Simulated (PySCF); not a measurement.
**C₅H₁₄BP: a tour of settings**

Which settings matter for C₅H₁₄BP (`C[C@H]1C[C@H]([BH2-][PH3+])C1`)?

The runs use PySCF 2.14.0, with density-fitted response routines of our own; the level of theory stands in each step. All values are computed, except where a source is named. Atoms count from 0, in the outputs and in this text.

### Step 1. Starting geometry

21 atoms, charge 0, multiplicity 1; geometry from: GFN2-xTB.

Bonds of the start (Å): C0–C1 1.52, C1–C2 1.54, C2–C3 1.54, C3–B4 1.63, B4–P5 1.93, C3–C6 1.54, C6–C1 1.54, C0–H7 1.09, C0–H8 1.09, C0–H9 1.09, C1–H10 1.10, C2–H11 1.09, C2–H12 1.09, C3–H13 1.09, B4–H14 1.20, B4–H15 1.20, P5–H16 1.38, P5–H17 1.38, P5–H18 1.39, C6–H19 1.09, C6–H20 1.09.

### Step 2. Nuclear shieldings: PBE0/pcSseg-1

Job settings and geometry (Å):

```
{"job": {"kind": "nmr", "xc": "PBE0", "basis": "pcSseg-1"}, "charge": 0, "multiplicity": 1}
C     -2.485047     0.506222     0.749440
C     -1.027466     0.216574     0.440208
C     -0.721258    -1.003751    -0.441367
C      0.255835    -0.142008    -1.268707
B      1.834831    -0.407310    -0.989757
P      2.155900    -0.316245     0.907687
C     -0.333791     1.115186    -0.595081
H     -2.584038     1.454941     1.274645
H     -3.063396     0.562379    -0.170527
H     -2.907675    -0.279677     1.373523
H     -0.462302     0.180084     1.382239
H     -0.286661    -1.868579     0.065520
H     -1.593248    -1.334041    -1.004865
H      0.056966    -0.184719    -2.341757
H      2.556097     0.442474    -1.424262
H      2.204860    -1.509897    -1.270566
H      1.961917     0.832767     1.654799
H      1.609820    -1.212742     1.809749
H      3.476699    -0.517371     1.273471
H      0.391472     1.833268    -0.204590
H     -1.048435     1.649388    -1.220271
```

With the program's defaults for keys left out, this is: GIAO PBE0/pcSseg-1 NMR shielding, non-relativistic, gas phase.

Started as:

```console
$ OMP_NUM_THREADS=1 python probes_run.py task.json out
```

This one command runs all jobs of the session in turn.

Log:

```text
coarse grid: 16824 points
cycle   1  E = -564.5188680022  dE =  7.268e-01  |g| = 5.247e-01  |ddm| = 3.941e+00
cycle   2  E = -564.4827849570  dE =  3.608e-02  |g| = 6.408e-01  |ddm| = 1.589e+00
cycle   3  E = -564.6068482665  dE = -1.241e-01  |g| = 7.178e-02  |ddm| = 9.568e-01
cycle   4  E = -564.6078668698  dE = -1.019e-03  |g| = 2.861e-02  |ddm| = 9.163e-02
cycle   5  E = -564.6080709076  dE = -2.040e-04  |g| = 4.153e-03  |ddm| = 3.046e-02
cycle   6  E = -564.6080748997  dE = -3.992e-06  |g| = 1.030e-03  |ddm| = 4.830e-03
final grid: 154384 points
cycle   7  E = -564.6531177291  dE = -6.292e-05  |g| = 9.465e-03  |ddm| = 4.236e-02
cycle   8  E = -564.6531053888  dE =  1.234e-05  |g| = 1.174e-02  |ddm| = 2.163e-02
cycle   9  E = -564.6531419347  dE = -3.655e-05  |g| = 9.200e-04  |ddm| = 1.259e-02
cycle  10  E = -564.6531421280  dE = -1.933e-07  |g| = 2.366e-04  |ddm| = 1.177e-03
cycle  11  E = -564.6531421413  dE = -1.331e-08  |g| = 4.988e-05  |ddm| = 2.474e-04
cycle  12  E = -564.6531421419  dE = -5.771e-10  |g| = 1.576e-05  |ddm| = 6.368e-05
converged SCF energy = -564.6531421419

GIAO shielding tensors (ppm)
atom      isotropic    diamagn.    paramagn.     s11        s22        s33       span
  0 C      162.130     243.750     -81.621    146.861    153.512    186.015     39.154
  1 C      156.429     251.490     -95.061    147.927    158.063    163.297     15.370
  2 C      151.450     249.930     -98.479    139.566    140.288    174.497     34.931
  3 C      173.477     248.225     -74.748    158.172    175.904    186.355     28.183
  4 B      136.571     186.462     -49.891    127.527    127.738    154.449     26.922
  5 P      496.252     967.186    -470.934    469.078    477.985    541.693     72.615
  6 C      151.216     249.944     -98.728    139.015    140.419    174.213     35.198
  7 H       30.546      28.763       1.783     25.964     28.089     37.587     11.623
  8 H       30.729      29.779       0.951     26.853     29.467     35.868      9.015
  9 H       30.554      28.762       1.792     26.007     28.078     37.576     11.569
 10 H       30.201      34.951      -4.750     24.820     31.723     34.059      9.239
 11 H       30.192      32.679      -2.487     26.128     29.593     34.857      8.729
 12 H       29.769      32.409      -2.640     26.728     28.169     34.409      7.681
 13 H       29.814      31.368      -1.555     24.895     28.144     36.403     11.508
 14 H       30.078      28.804       1.274     25.765     29.126     35.344      9.579
 15 H       30.077      28.789       1.289     25.771     29.110     35.352      9.581
 16 H       28.004      30.704      -2.700     23.396     25.811     34.804     11.409
 17 H       28.016      30.692      -2.677     23.416     25.781     34.849     11.433
 18 H       28.041      28.162      -0.121     23.720     24.092     36.310     12.590
 19 H       30.189      32.712      -2.523     26.112     29.655     34.800      8.688
 20 H       29.768      32.416      -2.648     26.726     28.172     34.407      7.681
```

It took 39 s on 1 thread of Arm Neoverse V1, shared host; peak memory 0.88 GiB.

The references, computed at this level on geometries of the same kind, shield at (ppm): 1H TMS 31.72, 13C TMS 186.9, 31P H3PO4 318.4, 11B BF3·OEt2 100.1. Their shielding less the atom's gives the shift. The references are single molecules in the gas phase, so shifts against H2O, NH3, PH3, H3PO4 or CFCl3 are not on the usual liquid scales and can be off by tens of ppm. Atoms listed in one row are averaged.

```tsv
atoms	environment	σ (ppm)	δ (ppm)	δ scaled to CDCl3
C2, C6	sp3 CH2 in a ring	151.3	35.6	32.8
C1	sp3 CH in a ring	156.4	30.5	27.8
C0	methyl carbon	162.1	24.8	22.3
C3	sp3 CH bonded to B	173.5	13.4	11.2
H16, H17, H18	hydrogen on a phosphorus bonded to B	28.02	3.70	–
H12, H20	hydrogen on an sp3 CH2 in a ring	29.77	1.95	1.94
H13	hydrogen on an sp3 CH bonded to B	29.81	1.90	1.90
H14, H15	hydrogen on a boron bonded to C, P	30.08	1.64	–
H11, H19	hydrogen on an sp3 CH2 in a ring	30.19	1.53	1.54
H10	hydrogen on an sp3 CH in a ring	30.20	1.52	1.53
H7, H8, H9	hydrogen on a methyl carbon	30.61	1.11	1.15
B4	boron bonded to C, P, 2 H	136.6	-36.5	–
P5	phosphorus bonded to B, 3 H	496.3	-177.9	–
```

The scaled column applies a straight-line fit of computed shieldings to shifts measured in CDCl3 (root-mean-square error 0.16 ppm for H, 1.9 ppm for C).

The run also stored atomic charges by several schemes (e):

```tsv
atoms	Mulliken	IAO	Hirshfeld	ESP fit
C0	-0.16	-0.42	-0.12	-0.63
C1	-0.45	-0.10	-0.03	0.61
C2, C6	-0.07	-0.27	-0.08	-0.53
C3	-0.43	-0.21	-0.09	0.31
B4	-0.11	-0.46	-0.09	-0.23
P5	0.05	0.57	0.32	0.44
```

Mayer bond orders: C0–C1 1.06, C1–C2 0.98, C2–C3 1.01, C3–B4 0.90, B4–P5 0.73, C3–C6 1.01, C6–C1 0.98.

Ring of atoms C1, C2, C3, C6: NICS(0) -1.6, NICS(1) -1.1, NICS(1)zz 0.3 ppm (means of both faces).

The two faces differ (NICS(1)zz -2.5 and 3.2 ppm).

The fields below are evaluated on a grid from the run's orbitals.

Frontier orbitals at PBE0/pcSseg-1, with the share of their density that lies nearest to each atom:

```tsv
orbital	energy (eV)	lies on
HOMO	-7.37	C3 26 %; B4 16 %; C2, C6 about 8 % each
LUMO	0.31	P5 25 %; H16, H17 about 20 % each; H18 9 %
```

ELF in a plane through or near 9 of the atoms.

Values, 10 rows by 14 columns:
```
0.00 0.00 0.00 0.00 0.00 0.00 0.00 0.00 0.00 0.00 0.00 0.00 0.00 0.00
0.00 0.00 0.00 0.00 0.00 0.00 0.00 0.00 0.00 0.00 0.00 0.00 0.00 0.00
0.00 0.00 0.04 0.13 0.07 0.06 0.01 0.01 0.02 0.00 0.01 0.00 0.00 0.00
0.00 0.01 0.99 1.00 0.34 0.55 0.04 0.98 0.86 0.06 0.27 0.06 0.00 0.00
0.00 0.00 0.69 0.88 0.38 0.26 0.06 0.73 0.30 0.86 0.33 0.16 0.01 0.00
0.00 0.00 0.00 0.07 0.53 0.49 0.39 0.19 0.53 0.39 0.99 0.96 0.03 0.00
0.00 0.00 0.02 0.23 0.42 0.53 0.12 0.48 0.04 0.01 0.76 0.70 0.00 0.00
0.00 0.00 0.00 0.06 0.13 0.08 0.98 0.98 0.05 0.00 0.00 0.00 0.00 0.00
0.00 0.00 0.00 0.00 0.00 0.01 0.86 0.89 0.01 0.00 0.00 0.00 0.00 0.00
0.00 0.00 0.00 0.00 0.00 0.00 0.00 0.00 0.00 0.00 0.00 0.00 0.00 0.00
```
The map spans 12.1 Å across and 9.9 Å up, centred on the molecule. Atoms in the plane (x, y in Å): C0 (2.6, 0.6), C1 (1.1, 0.4), C3 (-0.4, -1.3), B4 (-1.9, -0.9), P5 (-2.1, 1.0), H8 (3.1, -0.4), H10 (0.6, 1.4), H13 (-0.2, -2.3), H18 (-3.4, 1.5).

log10 of the density (e/Å³) in the same plane.

Values, 10 rows by 14 columns:
```
-4.0 -4.0 -4.0 -4.0 -4.0 -4.0 -4.0 -4.0 -4.0 -4.0 -4.0 -4.0 -4.0 -4.0
-4.0 -4.0 -4.0 -3.5 -3.1 -3.1 -3.6 -4.0 -4.0 -4.0 -4.0 -4.0 -4.0 -4.0
-4.0 -3.7 -2.6 -2.0 -1.7 -1.7 -2.3 -2.5 -2.5 -2.8 -2.7 -3.1 -4.0 -4.0
-4.0 -2.9 -1.3 -0.2 -0.3 -0.4 -1.3 -0.8 -0.8 -1.3 -1.0 -1.8 -3.0 -4.0
-4.0 -3.0 -1.6 -0.5  0.8 -0.1 -1.1 -0.3  0.5  0.2  0.8 -1.1 -2.5 -4.0
-4.0 -3.7 -2.5 -1.4 -0.3 -0.3 -0.5 -0.3  0.0 -0.4  0.2 -0.9 -2.5 -4.0
-4.0 -3.7 -2.5 -1.2 -0.2 -0.1  0.4  0.1 -1.1 -1.7 -1.4 -1.9 -3.1 -4.0
-4.0 -4.0 -2.9 -2.1 -1.4 -1.2 -0.1 -0.2 -1.7 -2.7 -3.1 -3.5 -4.0 -4.0
-4.0 -4.0 -4.0 -3.3 -3.0 -2.4 -1.6 -1.6 -2.6 -3.9 -4.0 -4.0 -4.0 -4.0
-4.0 -4.0 -4.0 -4.0 -4.0 -4.0 -3.5 -3.5 -4.0 -4.0 -4.0 -4.0 -4.0 -4.0
```
The map spans 12.1 Å across and 9.9 Å up, centred on the molecule. Atoms in the plane (x, y in Å): C0 (2.6, 0.6), C1 (1.1, 0.4), C3 (-0.4, -1.3), B4 (-1.9, -0.9), P5 (-2.1, 1.0), H8 (3.1, -0.4), H10 (0.6, 1.4), H13 (-0.2, -2.3), H18 (-3.4, 1.5).

On the surface of density 0.002 e/bohr³ the electrostatic potential runs from -1.10 to 1.37 V.

### Step 3. Excited states and response: PBE0/def2-SVPD

Settings changed since step 2:

```diff
@@ -1,2 +1,2 @@
-{"job": {"kind": "nmr", "xc": "PBE0", "basis": "pcSseg-1"}, "charge": 0, "multiplicity": 1}
+{"job": {"kind": "uv", "xc": "PBE0", "basis": "def2-SVPD", "nstates": 6, "ntriplets": 2}, "charge": 0, "multiplicity": 1}
 C     -2.485047     0.506222     0.749440
```

Method: TDDFT PBE0/def2-SVPD, vertical, gas phase, core orbitals frozen in the response.

Log:

```text
coarse grid: 16824 points
cycle   1  E = -564.2902435621  dE =  6.661e-01  |g| = 5.056e-01  |ddm| = 7.150e+00
cycle   2  E = -564.2501866290  dE =  4.006e-02  |g| = 6.332e-01  |ddm| = 2.641e+00
cycle   3  E = -564.3751579829  dE = -1.250e-01  |g| = 7.044e-02  |ddm| = 1.548e+00
cycle   4  E = -564.3761634193  dE = -1.005e-03  |g| = 3.058e-02  |ddm| = 2.621e-01
cycle   5  E = -564.3764057247  dE = -2.423e-04  |g| = 3.957e-03  |ddm| = 7.372e-02
cycle   6  E = -564.3764096195  dE = -3.895e-06  |g| = 1.018e-03  |ddm| = 1.505e-02
final grid: 154384 points
cycle   7  E = -564.4510689268  dE = -7.432e-05  |g| = 9.173e-03  |ddm| = 2.975e-01
cycle   8  E = -564.4510578287  dE =  1.110e-05  |g| = 1.120e-02  |ddm| = 4.726e-02
cycle   9  E = -564.4510921574  dE = -3.433e-05  |g| = 9.773e-04  |ddm| = 2.460e-02
cycle  10  E = -564.4510923923  dE = -2.349e-07  |g| = 2.595e-04  |ddm| = 4.297e-03
cycle  11  E = -564.4510924093  dE = -1.698e-08  |g| = 6.071e-05  |ddm| = 8.610e-04
cycle  12  E = -564.4510924102  dE = -9.236e-10  |g| = 1.692e-05  |ddm| = 2.201e-04
converged SCF energy = -564.4510924102

Static polarisability (au): isotropic 99.532, principal 88.575 99.779 110.240

Singlet excitations
state   eV       nm        f      main configurations
  1   6.4538    192.1   0.01610   H->L 0.89, H->L+1 0.09
  2   6.6907    185.3   0.00365   H->L+1 0.88, H->L 0.10
  3   6.7835    182.8   0.00139   H->L+2 0.97
  4   6.8685    180.5   0.00005   H-1->L 0.83, H-1->L+1 0.14
  5   6.9476    178.5   0.00708   H-2->L 0.91
  6   7.1174    174.2   0.02175   H-1->L+1 0.83, H-1->L 0.14

Triplet excitations (Tamm-Dancoff, eV): 6.2648 6.5535
```

Run time: 58 s. Hardware: 1 thread of Arm Neoverse V1, shared host; peak memory 1 GiB.

Frontier orbitals and where they lie:

```tsv
orbital	eV	atoms
HOMO−3	-8.39	C1 19 %, C6 15 %, C2 15 %
HOMO−2	-7.88	C3 23 %, H13 13 %, C1 11 %
HOMO−1	-7.84	B4 17 %, C3 17 %, C2 15 %
HOMO	-7.37	C3 26 %, B4 20 %, C2 11 %
LUMO	0.10	P5 26 %, H16 18 %, H17 18 %
LUMO+1	0.42	P5 34 %, H18 24 %, B4 14 %
LUMO+2	0.57	P5 42 %, H16 16 %, H17 16 %
```

With each of the 6 states as a Gaussian band of 0.4 eV half-width at 1/e, the curve within the window shown has maxima at 177 nm (ε 1,300) L/(mol cm). Beyond the last state computed it falls off for lack of states. The curve at chosen wavelengths:

nm, ε (L/mol/cm) and a bar:
```
      167        586 ############
      169        806 ##################
      171       1013 #######################
      172       1102 #########################
      174       1236 ############################
      176       1305 ##############################
      178       1314 ##############################
      179       1302 ##############################
      181       1256 #############################
      183       1198 ###########################
      185       1138 ##########################
      186       1109 #########################
      188       1048 ########################
      190        981 ######################
      192        902 ####################
      193        857 ###################
      195        757 ################
      197        647 ##############
      199        534 ###########
      200        479 ##########
      202        375 #######
      204        283 #####
      206        206 ###
      207        174 ##
      209        121 #
      211         81
```

Leading natural transition orbitals of singlet state 6: the hole lies on H14, H15 about 19 % each; C3 14 %; C2, C6 about 11 % each; the particle on H18 32 %; P5 15 %; H10, H16, H17 about 7 % each.

Leading natural transition orbitals of singlet state 1: the hole lies on C3 27 %; B4 18 %; C2, C6 about 7 % each; the particle on H16, H17 about 24 % each; P5 16 %.

Ground-state properties from the same run:

```tsv
property	computed
dipole moment (D)	3.37
polarisability (Å³)	14.75
HOMO–LUMO gap (eV)	7.48
−ε(HOMO) (eV)	7.37
```

(Continued in part 2 of 4.)
